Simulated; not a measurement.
# Ba2Na2Pb: one candidate structure

Aim: relax Ba2Na2Pb from this start, YAl2Si2 type (P-3m1, No. 164), and see where it ends.

Computed with an electronic-structure code (DFT PBE, scalar-relativistic, plane waves, PAW, unless a step's input says otherwise).

### Step 1. The system as given

It takes space group P-3m1 (No. 164, trigonal). Conventional cell: a = 4.943 Å, b = 4.943 Å, c = 7.755 Å, α = 90.00°, β = 90.00°, γ = 120.00°. Na (site symmetry 3m) is surrounded by 4 Ba at 2.95 to 2.98 Å and 3 Pb at 3.49 Å. Ba (site symmetry 3m) has 4 Na at 2.95 to 2.98 Å in its first shell of neighbours. Pb (site symmetry -3m) is surrounded by 6 Na at 3.49 Å and 6 Ba at 3.97 Å.

Structure file:

```
Na Ba Pb
1.0
     4.94317    0.00000    0.00000
    -2.47158    4.28091    0.00000
     0.00000    0.00000    7.75470
Na Ba Pb
2 2 1
Direct
  0.33333 0.66667 0.25990
  0.66667 0.33333 0.74010
  0.33333 0.66667 0.64440
  0.66667 0.33333 0.35560
  0.00000 0.00000 0.00000
```

### Step 2. Quick check of gap, pressure and forces

input.yaml

```yaml
crystal:
  lattice:
    - [4.9431653449, 0.0, 0.0]
    - [-2.4715826725, 4.2809067638, 0.0]
    - [0.0, 0.0, 7.7546983584]
  atoms:
    - { symbol: Na, position: [0.3333333333, 0.6666666667, 0.2599] }
    - { symbol: Na, position: [0.6666666667, 0.3333333333, 0.7401] }
    - { symbol: Ba, position: [0.3333333333, 0.6666666667, 0.6444] }
    - { symbol: Ba, position: [0.6666666667, 0.3333333333, 0.3556] }
    - { symbol: Pb, position: [0.0, 0.0, 0.0] }
basis:
  ecutwfc: 420
kpoints:
  mp_grid: { grid: [6, 6, 4] }
hamiltonian:
  xc: pbe
scf:
  occupations: { method: gaussian, width: 0.1 }
  lower_state_search: "off"
output:
  forces: true
  stress: true
  eigenvalues: true
```

Launch:

```console
dft run input.yaml --threads 1 --pin off --max-ram 2560MiB --backend cpu --events-out ev --progress --plain --runs-dir out
```

Log, cut to the lines that bear on the results:

```text
[...]
SCF converged after 8 iterations
Free energy (F): -26774.872259 eV
[...]
E sigma→0 (E₀):  -26774.856973 eV
Entropy (-TS):   -0.030572 eV (-6.114 meV/atom)
Fermi energy:    7.925626 eV
[...]
--- Forces (eV/Å), atoms counted from 1 ---
  atom   1  Na    -0.00000000     0.00000000    -2.34113170
  atom   2  Na     0.00000000    -0.00000000     2.34113170
  atom   3  Ba     0.00000000     0.00000000     1.22594034
  atom   4  Ba    -0.00000000    -0.00000000    -1.22594034
  atom   5  Pb     0.00000000     0.00000000     0.00000000
[...]
--- Stress (GPa, compression-positive) ---
        6.310676       0.000000       0.000000
        0.000000       6.310676      -0.000000
        0.000000      -0.000000       3.563832
  P = ⅓ Tr σ = 5.3951 GPa (53.951 kbar)
--- Band table (eV; the first three rows and the last of 24) ---
[...]
```

It took 8.3 s on 1 thread of Arm Neoverse V2, shared host; peak memory 0.45 GiB.

Read-out: pressure 5.4 GPa, largest force 2.34 eV/Å, gap on this mesh none (metal). With stress or forces this large, a rough relaxation on a coarse mesh goes ahead of the careful one.

### Step 3. Coarse relaxation

input.yaml: that of step 2 with these lines changed.

```diff
@@ -14,3 +14,3 @@
 kpoints:
-  mp_grid: { grid: [6, 6, 4] }
+  mp_grid: { grid: [6, 6, 2] }
 hamiltonian:
@@ -24 +24,6 @@
   eigenvalues: true
+relax:
+  adjacent_minimum: "off"
+  f_tol: 0.04
+  max_steps: 70
+  cell: { stress_tol: 0.4 }
```

Launch:

```console
dft run input.yaml --threads 1 --pin off --max-ram 2560MiB --backend cpu --events-out ev --progress --plain --runs-dir out
```

Log:

```text
Warning: RAYON_NUM_THREADS=1 ignored (pool sized by the plan → 1); use --threads N
Engine: dft, aarch64-unknown-linux-gnu
Pseudopotentials: kind: paw
Pseudopotential: Na, paw, valence charge 9, recommended cutoff 420 eV (normal), Na.paw
Pseudopotential: Ba, paw, valence charge 10, recommended cutoff 420 eV (normal), Ba.paw
Pseudopotential: Pb, paw, valence charge 14, recommended cutoff 420 eV (normal), Pb.paw
Functional definition: PBE
  parameter kappa = 0.804
  parameter beta = 0.06672455060314922
  exchange = pbe_x(kappa = kappa, mu = beta*pi^2/3)
  correlation = pbe_c(beta = beta)
Crystal: 5 atoms, lattice volume = 164.099 Å³
Basis set: ecut = 420 eV, 3223 PW (Γ), exchange–correlation on 72×72×108 points (8 copies of the dense FFT grid, shifted against one another)
Bands: 32, of which v1, the nominal top of the filled ones, is band 26 counted from 1 (25 counted from 0)
Symmetry: 12 space group operations
Space group: P-3m1 (ITA 164), of the structure as read, at distance tolerance 5.5e-5 Å
k-points: 14 of 72
Non-local potential: Na, projectors of the file, l = 0: 3, l = 1: 2, l = 2: 1
Non-local potential: Ba, projectors of the file, l = 0: 3, l = 1: 2, l = 2: 2, l = 3: 2
Non-local potential: Pb, projectors of the file, l = 0: 2, l = 1: 2, l = 2: 2, l = 3: 2
PAW form: soft (Blöchl's): semilocal exchange-correlation on the pseudo side does not see the compensation charge
PAW one-centre angular grid: Na, 110 points (default); XC on 64 Gauss nodes
PAW one-centre angular grid: Ba, 194 points (default); XC on 64 Gauss nodes
PAW one-centre angular grid: Pb, 590 points (default); XC on 64 Gauss nodes
Initial density: superposition of atomic densities (neutral atoms: chi_scale 0, normalization atom), corrected by the library's trained network
Initial wavefunctions: pseudopotential atomic-orbital guess
Functional: x = pbe(κ = 0.804, μ = 0.2195149727645171), c = pbe(β = 0.06672455060314922)
SCF iter   1: F=—  HF=-26774.911068 eV  |F-HF|=—  |Δ(HF+E_count)|=         —  Δρ=4.78e-3  dr2=2.93e-1  ethr=1.77e-3  ⟨swp⟩=10.4  Hψ=2510  notcnv=0
preconditioner: auto → Kerker (q_TF=auto, 2.253 Å⁻¹)  [metal: Δε(μ)=0.062 eV  Ē_g=3.699 eV  σ=0.100 eV  W_gap=0.32  n_scr=34 (ndim 8)  ℏωp=9.2 eV  f_vac=0.000  D(μ)=6.90/eV (n_scr^D=54)]
SCF iter   2: F=—  HF=-26774.890720 eV  |F-HF|=—  |Δ(HF+E_count)|=   2.03e-2  Δρ=2.36e-3  dr2=5.22e-2  ethr=5.64e-4  ⟨swp⟩=1.3  Hψ=565  notcnv=0  defer=3
SCF iter   3: F=—  HF=-26774.886148 eV  |F-HF|=—  |Δ(HF+E_count)|=   4.57e-3  Δρ=9.55e-4  dr2=4.17e-3  ethr=1.00e-4  ⟨swp⟩=1.4  Hψ=446  notcnv=0  defer=3
SCF iter   4: F=—  HF=-26774.885494 eV  |F-HF|=—  |Δ(HF+E_count)|=   6.54e-4  Δρ=2.30e-4  dr2=1.58e-4  ethr=8.01e-6  ⟨swp⟩=2.1  Hψ=756  notcnv=0  defer=3
SCF iter   5: F=—  HF=-26774.885506 eV  |F-HF|=—  |Δ(HF+E_count)|=   1.24e-5  Δρ=7.75e-5  dr2=4.45e-5  ethr=3.04e-7  ⟨swp⟩=2.5  Hψ=725  notcnv=0  defer=3
SCF iter   6: F=—  HF=-26774.885528 eV  |F-HF|=—  |Δ(HF+E_count)|=   2.15e-5  Δρ=2.85e-5  dr2=2.01e-6  ethr=8.56e-8  ⟨swp⟩=2.1  Hψ=540  notcnv=0  defer=4
SCF iter   7: F=—  HF=-26774.885528 eV  |F-HF|=—  |Δ(HF+E_count)|=   1.15e-7  Δρ=9.58e-6  dr2=4.09e-7  ethr=3.86e-9  ⟨swp⟩=2.0  Hψ=793  notcnv=0  defer=4
SCF iter   8: F=-26774.885528 eV  HF=-26774.885528 eV  |F-HF|=1.44e-8  |Δ(HF+E_count)|=   3.17e-8  Δρ=4.26e-6  dr2=2.45e-8  ethr=1.92e-10  ⟨swp⟩=9.6  Hψ=2492  notcnv=0
SCF 1 converged in 8 iterations: F = -26774.885528 eV  dr2 = 2.45e-8
relax step   1: F+E_penalty+E_count = -26774.88552763 eV  Δ(F+E_penalty+E_count) = +0.000e0 eV  max|allowed force component| = 2.372e0 eV/Å  Δτ_max = 0.0000 Å  P = +5.513 GPa  Ω = 164.099 Å³  (8 SCF iters, dr2 threshold 1.00e-7 eV, accepted)
Crystal: 5 atoms, lattice volume = 171.591 Å³
Basis set: ecut = 420 eV, 3369 PW (Γ), exchange–correlation on 72×72×108 points (8 copies of the dense FFT grid, shifted against one another)
Initial density: handed on by an earlier stage of this run
Initial wavefunctions: those handed on with the density
SCF iter   1: F=—  HF=-26776.615090 eV  |F-HF|=—  |Δ(HF+E_count)|=         —  Δρ=1.47e-2  dr2=3.45e0  ethr=3.10e-3  ⟨swp⟩=8.1  Hψ=2114  notcnv=0
preconditioner: auto → Kerker (q_TF=auto, 2.236 Å⁻¹)  [metal: Δε(μ)=0.080 eV  Ē_g=4.029 eV  σ=0.100 eV  W_gap=0.43  n_scr=34 (ndim 8)  ℏωp=9.0 eV  f_vac=0.000  D(μ)=4.02/eV (n_scr^D=22)]
SCF iter   2: F=—  HF=-26776.297912 eV  |F-HF|=—  |Δ(HF+E_count)|=   3.17e-1  Δρ=8.35e-3  dr2=1.26e0  ethr=3.10e-3  ⟨swp⟩=1.9  Hψ=578  notcnv=0  defer=6
SCF iter   3: F=—  HF=-26776.154888 eV  |F-HF|=—  |Δ(HF+E_count)|=   1.43e-1  Δρ=3.46e-3  dr2=9.38e-2  ethr=2.43e-3  ⟨swp⟩=2.9  Hψ=582  notcnv=0  defer=10
SCF iter   4: F=—  HF=-26776.153571 eV  |F-HF|=—  |Δ(HF+E_count)|=   1.32e-3  Δρ=2.09e-3  dr2=8.06e-2  ethr=1.80e-4  ⟨swp⟩=2.4  Hψ=705  notcnv=0  defer=7
SCF iter   5: F=—  HF=-26776.148626 eV  |F-HF|=—  |Δ(HF+E_count)|=   4.95e-3  Δρ=1.34e-3  dr2=3.65e-2  ethr=1.55e-4  ⟨swp⟩=1.2  Hψ=462  notcnv=0  defer=7
SCF iter   6: F=—  HF=-26776.145204 eV  |F-HF|=—  |Δ(HF+E_count)|=   3.42e-3  Δρ=4.56e-4  dr2=3.63e-3  ethr=7.01e-5  ⟨swp⟩=1.8  Hψ=454  notcnv=0  defer=7
SCF iter   7: F=—  HF=-26776.144859 eV  |F-HF|=—  |Δ(HF+E_count)|=   3.45e-4  Δρ=1.11e-4  dr2=2.11e-4  ethr=6.98e-6  ⟨swp⟩=1.9  Hψ=477  notcnv=0  defer=7
SCF iter   8: F=—  HF=-26776.144867 eV  |F-HF|=—  |Δ(HF+E_count)|=   7.33e-6  Δρ=2.29e-5  dr2=4.98e-6  ethr=4.06e-7  ⟨swp⟩=2.1  Hψ=678  notcnv=0  defer=7
SCF iter   9: F=-26776.144866 eV  HF=-26776.144866 eV  |F-HF|=1.02e-7  |Δ(HF+E_count)|=   5.22e-7  Δρ=5.25e-6  dr2=1.54e-7  ethr=9.62e-10  ⟨swp⟩=8.6  Hψ=2693  notcnv=0
SCF 2 converged in 9 iterations: F = -26776.144866 eV  dr2 = 1.54e-7
relax step   2: F+E_penalty+E_count = -26776.14486590 eV  Δ(F+E_penalty+E_count) = -1.259e0 eV  max|allowed force component| = 1.821e0 eV/Å  Δτ_max = 0.1979 Å  P = +4.337 GPa  Ω = 171.591 Å³  energy of the carried Pulay correction = -2.845e-4 eV  (9 SCF iters, dr2 threshold 5.00e-7 eV, accepted)
Crystal: 5 atoms, lattice volume = 180.079 Å³
Basis set: ecut = 420 eV, 3537 PW (Γ), exchange–correlation on 72×72×108 points (8 copies of the dense FFT grid, shifted against one another)
SCF iter   1: F=—  HF=-26777.514279 eV  |F-HF|=—  |Δ(HF+E_count)|=         —  Δρ=1.22e-2  dr2=2.32e0  ethr=3.10e-3  ⟨swp⟩=7.7  Hψ=2029  notcnv=0
preconditioner: auto → Kerker (q_TF=auto, 2.218 Å⁻¹)  [metal: Δε(μ)=0.197 eV  Ē_g=4.054 eV  σ=0.100 eV  W_gap=0.50  n_scr=34 (ndim 8)  ℏωp=8.8 eV  f_vac=0.000  D(μ)=4.03/eV (n_scr^D=22)]
SCF iter   2: F=—  HF=-26777.285341 eV  |F-HF|=—  |Δ(HF+E_count)|=   2.29e-1  Δρ=7.55e-3  dr2=1.04e0  ethr=3.10e-3  ⟨swp⟩=1.5  Hψ=568  notcnv=0  defer=1
SCF iter   3: F=—  HF=-26777.167295 eV  |F-HF|=—  |Δ(HF+E_count)|=   1.18e-1  Δρ=4.05e-3  dr2=1.68e-1  ethr=2.00e-3  ⟨swp⟩=3.1  Hψ=613  notcnv=0  defer=5
SCF iter   4: F=—  HF=-26777.151854 eV  |F-HF|=—  |Δ(HF+E_count)|=   1.54e-2  Δρ=1.36e-3  dr2=3.05e-2  ethr=3.24e-4  ⟨swp⟩=2.6  Hψ=949  notcnv=0  defer=11
SCF iter   5: F=—  HF=-26777.150301 eV  |F-HF|=—  |Δ(HF+E_count)|=   1.55e-3  Δρ=1.08e-3  dr2=2.45e-2  ethr=5.87e-5  ⟨swp⟩=1.1  Hψ=439  notcnv=0  defer=11
SCF iter   6: F=—  HF=-26777.147859 eV  |F-HF|=—  |Δ(HF+E_count)|=   2.44e-3  Δρ=5.38e-4  dr2=5.03e-3  ethr=4.72e-5  ⟨swp⟩=1.1  Hψ=440  notcnv=0  defer=11
SCF iter   7: F=—  HF=-26777.147345 eV  |F-HF|=—  |Δ(HF+E_count)|=   5.14e-4  Δρ=1.31e-4  dr2=2.30e-4  ethr=9.67e-6  ⟨swp⟩=2.0  Hψ=733  notcnv=0  defer=11
SCF iter   8: F=—  HF=-26777.147329 eV  |F-HF|=—  |Δ(HF+E_count)|=   1.59e-5  Δρ=3.69e-5  dr2=2.16e-5  ethr=4.43e-7  ⟨swp⟩=1.9  Hψ=612  notcnv=0  defer=11
SCF iter   9: F=—  HF=-26777.147327 eV  |F-HF|=—  |Δ(HF+E_count)|=   2.39e-6  Δρ=1.01e-5  dr2=9.41e-7  ethr=4.15e-8  ⟨swp⟩=2.0  Hψ=686  notcnv=0  defer=11
SCF iter  10: F=-26777.147327 eV  HF=-26777.147327 eV  |F-HF|=8.09e-9  |Δ(HF+E_count)|=   1.08e-7  Δρ=1.57e-6  dr2=1.49e-8  ethr=9.62e-10  ⟨swp⟩=11.4  Hψ=2567  notcnv=0
SCF 3 converged in 10 iterations: F = -26777.147327 eV  dr2 = 1.49e-8
relax step   3: F+E_penalty+E_count = -26777.14732683 eV  Δ(F+E_penalty+E_count) = -1.002e0 eV  max|allowed force component| = 1.388e0 eV/Å  Δτ_max = 0.1972 Å  P = +3.043 GPa  Ω = 180.079 Å³  energy of the carried Pulay correction = -5.920e-4 eV  (10 SCF iters, dr2 threshold 5.00e-7 eV, accepted)
[... 14 lines left out ...]
relax step   4: F+E_penalty+E_count = -26777.88999810 eV  Δ(F+E_penalty+E_count) = -7.427e-1 eV  max|allowed force component| = 9.854e-1 eV/Å  Δτ_max = 0.1950 Å  P = +2.048 GPa  Ω = 187.767 Å³  energy of the carried Pulay correction = -8.578e-4 eV  (9 SCF iters, dr2 threshold 5.00e-7 eV, accepted)
[... 13 lines left out ...]
relax step   5: F+E_penalty+E_count = -26778.35136353 eV  Δ(F+E_penalty+E_count) = -4.614e-1 eV  max|allowed force component| = 5.778e-1 eV/Å  Δτ_max = 0.1955 Å  P = +1.354 GPa  Ω = 195.237 Å³  energy of the carried Pulay correction = -1.105e-3 eV  (8 SCF iters, dr2 threshold 5.00e-7 eV, accepted)
[... 13 lines left out ...]
relax step   6: F+E_penalty+E_count = -26778.56063109 eV  Δ(F+E_penalty+E_count) = -2.093e-1 eV  max|allowed force component| = 1.647e-1 eV/Å  Δτ_max = 0.1949 Å  P = +0.768 GPa  Ω = 204.171 Å³  energy of the carried Pulay correction = -1.388e-3 eV  (8 SCF iters, dr2 threshold 5.00e-7 eV, accepted)
[... 12 lines left out ...]
relax step   7: F+E_penalty+E_count = -26778.63174719 eV  Δ(F+E_penalty+E_count) = -7.112e-2 eV  max|allowed force component| = 7.463e-2 eV/Å  Δτ_max = 0.1274 Å  P = +0.220 GPa  Ω = 213.267 Å³  energy of the carried Pulay correction = -1.663e-3 eV  (7 SCF iters, dr2 threshold 5.00e-7 eV, accepted)
[... 13 lines left out ...]
relax step   8: F+E_penalty+E_count = -26778.67895481 eV  Δ(F+E_penalty+E_count) = -4.721e-2 eV  max|allowed force component| = 1.987e-2 eV/Å  Δτ_max = 0.0957 Å  P = -0.128 GPa  Ω = 221.460 Å³  energy of the carried Pulay correction = -1.899e-3 eV  (8 SCF iters, dr2 threshold 5.00e-7 eV, accepted)
[... 12 lines left out ...]
relax step   9: F+E_penalty+E_count = -26778.70377179 eV  Δ(F+E_penalty+E_count) = -2.482e-2 eV  max|allowed force component| = 2.103e-2 eV/Å  Δτ_max = 0.0706 Å  P = +0.038 GPa  Ω = 222.258 Å³  energy of the carried Pulay correction = -1.922e-3 eV  (7 SCF iters, dr2 threshold 5.00e-7 eV, accepted)
Basis set: ecut = 420 eV, 4283 PW (Γ), exchange–correlation on 80×80×120 points (8 copies of the dense FFT grid, shifted against one another)
Initial wavefunctions: pseudopotential atomic-orbital guess (no wavefunctions were taken with the density)
iter 1 solved again at ethr=7.08e-7 eV; its pass at ethr=3.10e-3 eV (dr2=3.68e-4 eV) is discarded
SCF iter   1: F=—  HF=-26778.710129 eV  |F-HF|=—  |Δ(HF+E_count)|=         —  Δρ=6.07e-4  dr2=7.23e-5  ethr=7.08e-7  ⟨swp⟩=3.1  Hψ=3487  notcnv=0
preconditioner: auto → Kerker (q_TF=auto, 2.142 Å⁻¹)  [metal: Δε(μ)=0.018 eV  Ē_g=2.295 eV  σ=0.100 eV  W_gap=0.10  n_scr=36 (ndim 8)  ℏωp=7.0 eV  f_vac=0.000  D(μ)=4.07/eV (n_scr^D=22)]
SCF iter   2: F=—  HF=-26778.716424 eV  |F-HF|=—  |Δ(HF+E_count)|=   6.30e-3  Δρ=2.90e-4  dr2=1.11e-5  ethr=1.39e-7  ⟨swp⟩=2.0  Hψ=815  notcnv=0
SCF iter   3: F=—  HF=-26778.718228 eV  |F-HF|=—  |Δ(HF+E_count)|=   1.80e-3  Δρ=8.16e-5  dr2=1.38e-6  ethr=2.13e-8  ⟨swp⟩=2.0  Hψ=820  notcnv=0
SCF iter   4: F=—  HF=-26778.718422 eV  |F-HF|=—  |Δ(HF+E_count)|=   1.93e-4  Δρ=5.13e-6  dr2=2.21e-7  ethr=2.66e-9  ⟨swp⟩=2.0  Hψ=823  notcnv=0
SCF iter   5: F=—  HF=-26778.718422 eV  |F-HF|=—  |Δ(HF+E_count)|=   5.75e-9  Δρ=1.45e-6  dr2=4.86e-8  ethr=4.25e-10  ⟨swp⟩=2.0  Hψ=499  notcnv=0
SCF iter   6: F=-26778.718422 eV  HF=-26778.718422 eV  |F-HF|=2.00e-9  |Δ(HF+E_count)|=   6.94e-9  Δρ=5.84e-7  dr2=2.84e-9  ethr=6.15e-12  ⟨swp⟩=4.7  Hψ=2069  notcnv=0
SCF 10 converged in 6 iterations: F = -26778.718422 eV  dr2 = 2.84e-9
relax step  10: F+E_penalty+E_count = -26778.71842183 eV  Δ(F+E_penalty+E_count) = -1.465e-2 eV  max|allowed force component| = 2.083e-2 eV/Å  Δτ_max = 0.0000 Å  P = +0.186 GPa  Ω = 222.258 Å³  stress off target by 3.85e-1 GPa  SCF on the basis re-selected at this cell (its energy is not comparable with the rows above)  (6 SCF iters)
basis re-selected at this cell: Δ(F+E_penalty+E_count) = -1.465e-2 eV, ΔP = +0.148 GPa vs the last step (what re-selecting the basis moved, of the pressure what is left beyond the Pulay correction that the steps carried, after the strain that the cell walked since its last selection, with what the two solves' SCF thresholds leave and, on support functions, any second-order correction that the steps lacked; it is no measure of the basis error at this ecutwfc). The dense FFT grid was sized anew with the basis: this SCF ran on 40×40×60 points, the steps before it on 36×36×54, so part of this shift can come from that change (see relax.cell in the input reference). This SCF's stress stands 3.85e-1 GPa from its target on what of the cell is left free (relax.cell.stress_tol is 4.00e-1 GPa) and its largest allowed force component is 2.08e-2 eV/Å (relax.f_tol is 4.00e-2 eV/Å): within both
SCF converged after 6 iterations
Free energy (F): -26778.718422 eV
Harris-Foulkes:  -26778.718422 eV  (|F-HF|=2.00e-9)
Internal energy: -26778.698090 eV  (E = F + TS)
E sigma→0 (E₀):  -26778.708256 eV
Entropy (-TS):   -0.020332 eV (-4.066 meV/atom)
Fermi energy:    5.347141 eV
--- Per-component energies (eV) ---
  E_band       = -699.555545
  E_kinetic    = 864.996068
  E_local      = -6001.711337  (includes V_loc(G=0)·N_el)
  E_nonlocal   = 693.885869
  E_hartree    = 2366.649716
  E_xc         = -630.793123
  E_vxc        = -498.841442  (∫ρ·V_xc dr)
  E_paw        = -21386.528402  (= ΣΔE_a)
  E_vpaw       = -491.187152  (= ΣTr[D̂ρ^β])
  E_aug_tail   = -0.000022  (compensation charges beyond the density's cutoff)
  E_ewald      = -2685.196858
  E_smearing   = -0.020332  (= −TS)
  E_closure    = 0.000000  (closes the sum)
  Σ components = -26778.718422   (vs F -26778.718422, Δ=0.00e0)
--- Forces (eV/Å), atoms counted from 1 ---
  atom   1  Na     0.00000000    -0.00000000     0.02082904
  atom   2  Na     0.00000000     0.00000000    -0.02082904
  atom   3  Ba     0.00000000    -0.00000000    -0.01251080
  atom   4  Ba     0.00000000     0.00000000     0.01251080
  atom   5  Pb    -0.00000000     0.00000000     0.00000000
  max |Σ_I F_I| component: 5.78e-18 eV/Å
--- Stress (GPa, compression-positive) ---
        0.087175       0.000000       0.000000
        0.000000       0.087175      -0.000000
        0.000000      -0.000000       0.384847
  P = ⅓ Tr σ = 0.1864 GPa (1.864 kbar)
--- Band table (eV; the first three rows and the last of 14) ---
  k-point 0: bands = ["-47.1963", "-47.1942", "-23.8232", "-23.8120", "-19.1667", "-19.1585", "-19.1180", "-19.1180", "-19.1005", "-19.1005", "-10.7652", "-10.7652", "-10.7598", "-10.7598", "-10.7582", "-9.0951", "-8.9599", "-8.9599", "-8.9590", "-8.9276", "-8.9276", "-2.6026", "3.5969", "3.6522", "5.2562", "5.2562", "6.2946", "6.3389", "6.6127", "6.6127", "6.8078", "6.8078"]
  k-point 1: bands = ["-47.1963", "-47.1942", "-23.8233", "-23.8118", "-19.1667", "-19.1585", "-19.1180", "-19.1180", "-19.1005", "-19.1005", "-10.7653", "-10.7653", "-10.7598", "-10.7598", "-10.7582", "-9.0783", "-8.9773", "-8.9626", "-8.9626", "-8.9249", "-8.9249", "-2.5898", "2.9153", "4.8765", "5.1680", "5.1680", "5.8844", "6.2086", "6.3965", "6.3965", "7.2988", "7.5297"]
  k-point 2: bands = ["-47.1962", "-47.1943", "-23.8221", "-23.8122", "-19.1665", "-19.1595", "-19.1185", "-19.1167", "-19.1012", "-19.1001", "-10.7660", "-10.7649", "-10.7603", "-10.7595", "-10.7576", "-9.0865", "-8.9921", "-8.9665", "-8.9472", "-8.9375", "-8.9274", "-2.5396", "3.6038", "3.7924", "4.7625", "5.0971", "5.8110", "6.2995", "6.6336", "6.8167", "6.9037", "7.1378"]
  k-point 13: bands = ["-47.1953", "-47.1953", "-23.8156", "-23.8156", "-19.1641", "-19.1641", "-19.1217", "-19.1078", "-19.1078", "-19.0977", "-10.7664", "-10.7664", "-10.7600", "-10.7600", "-10.7557", "-9.0511", "-9.0511", "-9.0101", "-8.9552", "-8.9431", "-8.9431", "-2.3069", "3.5100", "3.5100", "4.6102", "5.2953", "5.2953", "5.6690", "7.2713", "7.2713", "7.3909", "7.5498"]
--- Relaxed structure (9 steps of the walk, 9 accepted, 1 SCFs on fresh bases) ---
  F+E_penalty+E_count = -26778.71842183 eV   max|allowed force component| = 2.083e-2 eV/Å   (the final SCF, on the basis selected at the relaxed cell)
  cell:  # Å, volume = 222.2585 Å³
    - [5.397477782011956, 3.1520750433095223e-11, 1.444296477867568e-16]
    - [-2.6987388910332757, 4.6743528755686805, -7.221482389337839e-17]
    - [2.2657715743830486e-16, 1.3232052284468723e-27, 8.809392639546264]
  atoms:
    - { symbol: Na, position: [0.3333333333333333, 0.6666666666666666, 0.0955718046462238] }
    - { symbol: Na, position: [0.6666666666666665, 0.33333333333333326, 0.9044281953537759] }
    - { symbol: Ba, position: [0.3333333333333333, 0.6666666666666666, 0.6961786194279306] }
    - { symbol: Ba, position: [0.6666666666666665, 0.33333333333333326, 0.3038213805720692] }
    - { symbol: Pb, position: [6.945797948648558e-35, 4.4988831819311505e-36, -7.158389490563143e-19] }
```

Wall time 59 s (1 thread of Arm Neoverse V2, shared host); peak memory 0.49 GiB.

The steps of the relaxation:

| step | E - E(step 1) (eV/cell) | largest force component (eV/Å) | pressure (GPa) | volume (Å³) |
| --- | --- | --- | --- | --- |
| 1 | 0.0000 | 2.3723 | 5.51 | 164.10 |
| 2 | -1.2593 | 1.8214 | 4.34 | 171.59 |
| 3 | -2.2618 | 1.3879 | 3.04 | 180.08 |
| 4 | -3.0045 | 0.9854 | 2.05 | 187.77 |
| 5 | -3.4658 | 0.5778 | 1.35 | 195.24 |
| 6 | -3.6751 | 0.1647 | 0.77 | 204.17 |
| 7 | -3.7462 | 0.0746 | 0.22 | 213.27 |
| 8 | -3.7934 | 0.0199 | -0.13 | 221.46 |
| 9 | -3.8182 | 0.0210 | 0.04 | 222.26 |
| 10 | -3.8329 | 0.0208 | 0.19 | 222.26 |

Step 1 is the start. Step 10 repeats the geometry before it on a plane-wave basis chosen anew for that cell, so its energy need not be comparable with the rows above.

|  | before | after | change |
| --- | --- | --- | --- |
| a (Å) | 4.943 | 5.397 | +9.2 % |
| b (Å) | 4.943 | 5.397 | +9.2 % |
| c (Å) | 7.755 | 8.809 | +13.6 % |
| volume (Å³/atom) | 32.82 | 44.45 | +35.4 % |
| shortest distance (Å) | 2.949 | 3.228 | +9.5 % |
| space group (0.01 Å) | P-3m1 | P-3m1 | same |

The run keeps the 12 symmetry operations of the start, so it could not have lowered the symmetry.

[end of part 1 of 3]
